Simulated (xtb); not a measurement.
# GFN2-xTB run of C2H6Li2O2 ((LiOMe)2 ring)

Wanted: a geometry optimisation of C2H6Li2O2 ((LiOMe)2 ring). 

Program for the calculation: xtb 6.7.1.

8 further runs of the same task are left out: 8 set aside as unsound or not needed.

### 1 The system as given

The species is C2H6Li2O2 (12 atoms), meant as a singlet with charge 0. The shape comes from GFN2-xTB, which is rough for such elements, and wasn't checked as a minimum. The run starts from this shape.

Bond lengths: Li1–O2 1.749 Å, O2–C3 1.394 Å, O2–Li4 1.757 Å, Li1–O5 1.756 Å, Li4–O5 1.748 Å, O5–C6 1.394 Å, C3–H7 1.098 Å, C3–H8 1.097 Å, C3–H9 1.099 Å, C6–H10 1.099 Å, C6–H11 1.098 Å, C6–H12 1.097 Å. Some angles: Li1–O2–C3 141.0°, Li1–O2–Li4 79.3°, C3–O2–Li4 139.7°, O2–Li1–O5 100.7°, O2–Li4–O5 100.7°, Li1–O5–Li4 79.4°, Li1–O5–C6 139.7°, Li4–O5–C6 141.0°, O2–C3–H7 111.4°, O2–C3–H8 111.6°.

### 2 A geometry optimisation at GFN2-xTB

Input file xtb.inp:

```
$chrg 0
$spin 0
$end
```

Input file geom.xyz:

```xyz
12

Li     0.85943000    -0.42625000    -0.57349000
O     -0.19353000    -1.19722000     0.59041000
C     -0.40037000    -2.42578000     1.21648000
Li    -0.85999000     0.42818000     0.57430000
O      0.19396000     1.19833000    -0.58820000
C      0.40039000     2.42562000    -1.21658000
H     -0.12839000    -2.38370000     2.27977000
H      0.20028000    -3.21972000     0.75588000
H     -1.45297000    -2.73517000     1.15638000
H      0.12758000     2.38059000    -2.28017000
H      1.45306000     2.73401000    -1.15772000
H     -0.19944000     3.22110000    -0.75706000
```

The run is started by

```
xtb geom.xyz -o vtight --input xtb.inp --gfn 2 -P 1 | tee geom.out
```

What it wrote:

```text
* xtb version 6.7.1
[...]
          :  # basis functions                  30          :
[...]
          :  # electrons                        28          :
[...]
          :  Hamiltonian                  GFN2-xTB          :
[...]
          :  net charge                          0          :
          :  unpaired electrons                  0          :
[...]
   *** convergence criteria satisfied after 10 iterations ***
[...]
   *** GEOMETRY OPTIMIZATION CONVERGED AFTER 4 ITERATIONS ***
[...]
   *** convergence criteria satisfied after 3 iterations ***
[...]
         ::                     SUMMARY                     ::
         :::::::::::::::::::::::::::::::::::::::::::::::::::::
         :: total energy             -16.104554223306 Eh    ::
         :: gradient norm              0.000043794494 Eh/a0 ::
         :: HOMO-LUMO gap              3.731512061566 eV    ::
         ::.................................................::
         :: SCC energy               -16.242785831398 Eh    ::
         :: -> isotropic ES            0.145311856315 Eh    ::
         :: -> anisotropic ES          0.008947298035 Eh    ::
         :: -> anisotropic XC         -0.000673583674 Eh    ::
         :: -> dispersion             -0.004887996955 Eh    ::
         :: repulsion energy           0.138231608092 Eh    ::
         :: add. restraining           0.000000000000 Eh    ::
         :: total charge               0.000000000000 e     ::
         :::::::::::::::::::::::::::::::::::::::::::::::::::::
[...]
        14        2.0000           -0.3412578              -9.2861 (HOMO)
        15                         -0.2041273              -5.5546 (LUMO)
[...]
     #   Z          covCN         q      C6AA      α(0)
     1   3 Li       2.410     0.604    32.214    17.166
     2   8 O        2.174    -0.669    26.799     6.992
     3   6 C        3.729     0.071    19.492     6.303
     4   3 Li       2.410     0.604    32.214    17.166
     5   8 O        2.174    -0.669    26.799     6.992
     6   6 C        3.729     0.071    19.492     6.303
     7   1 H        0.923    -0.002     3.087     2.748
     8   1 H        0.924    -0.002     3.099     2.753
     9   1 H        0.923    -0.002     3.092     2.750
    10   1 H        0.923    -0.002     3.087     2.748
    11   1 H        0.923    -0.002     3.092     2.750
    12   1 H        0.924    -0.002     3.099     2.753
[...]
molecular dipole:
                 x           y           z       tot (Debye)
 q only:        0.000       0.000       0.000
   full:        0.000       0.000       0.000       0.001
molecular quadrupole (traceless):
[...]
          | TOTAL ENERGY              -16.104554223306 Eh   |
          | GRADIENT NORM               0.000043794494 Eh/α |
          | HOMO-LUMO GAP               3.731512061566 eV   |
           -------------------------------------------------
[...]
```

Standard error:

```text
normal termination of xtb
```

It took 0.065 s on 1 thread of Intel Xeon at 2.70GHz, shared host.

Steps, from the record of the run:

| step | energy from the first frame kept (eV) |
| --- | --- |
| 0 | 0.0000 |
| 1 | 0.0000 |
| 2 | 0.0000 |
| 3 | 0.0000 |

After the run. Bond lengths: Li1–O2 1.748 Å, O2–C3 1.394 Å, O2–Li4 1.757 Å, Li1–O5 1.756 Å, Li4–O5 1.748 Å, O5–C6 1.394 Å, C3–H7 1.099 Å, C3–H8 1.097 Å, C3–H9 1.098 Å, C6–H10 1.099 Å, C6–H11 1.098 Å, C6–H12 1.097 Å. Some angles: Li1–O2–C3 141.0°, Li1–O2–Li4 79.3°, C3–O2–Li4 139.7°, O2–Li1–O5 100.7°, O2–Li4–O5 100.7°, Li1–O5–Li4 79.3°, Li1–O5–C6 139.7°, Li4–O5–C6 141.0°, O2–C3–H7 111.3°, O2–C3–H8 111.6°.

### 3 What came out

Level: GFN2-xTB.

| quantity | value |
| --- | --- |
| total energy at the end | -16.10455 Eh |
| dipole moment | 0.00 D |
| HOMO energy | -9.29 eV |
| LUMO energy | -5.55 eV |
| HOMO–LUMO gap | 3.73 eV |
| dispersion energy | -12.83 kJ/mol |
| mean polarisability (D4 model) | 77.4 bohr³ |

At the final geometry: Bond lengths: Li1–O2 1.748 Å, O2–C3 1.394 Å, O2–Li4 1.757 Å, Li1–O5 1.756 Å, Li4–O5 1.748 Å, O5–C6 1.394 Å, C3–H7 1.099 Å, C3–H8 1.097 Å, C3–H9 1.098 Å, C6–H10 1.099 Å, C6–H11 1.098 Å, C6–H12 1.097 Å. Some angles: Li1–O2–C3 141.0°, Li1–O2–Li4 79.3°, C3–O2–Li4 139.7°, O2–Li1–O5 100.7°, O2–Li4–O5 100.7°, Li1–O5–Li4 79.3°, Li1–O5–C6 139.7°, Li4–O5–C6 141.0°, O2–C3–H7 111.3°, O2–C3–H8 111.6°. The optimisation took 4 steps and changed the energy by -0.000 eV.
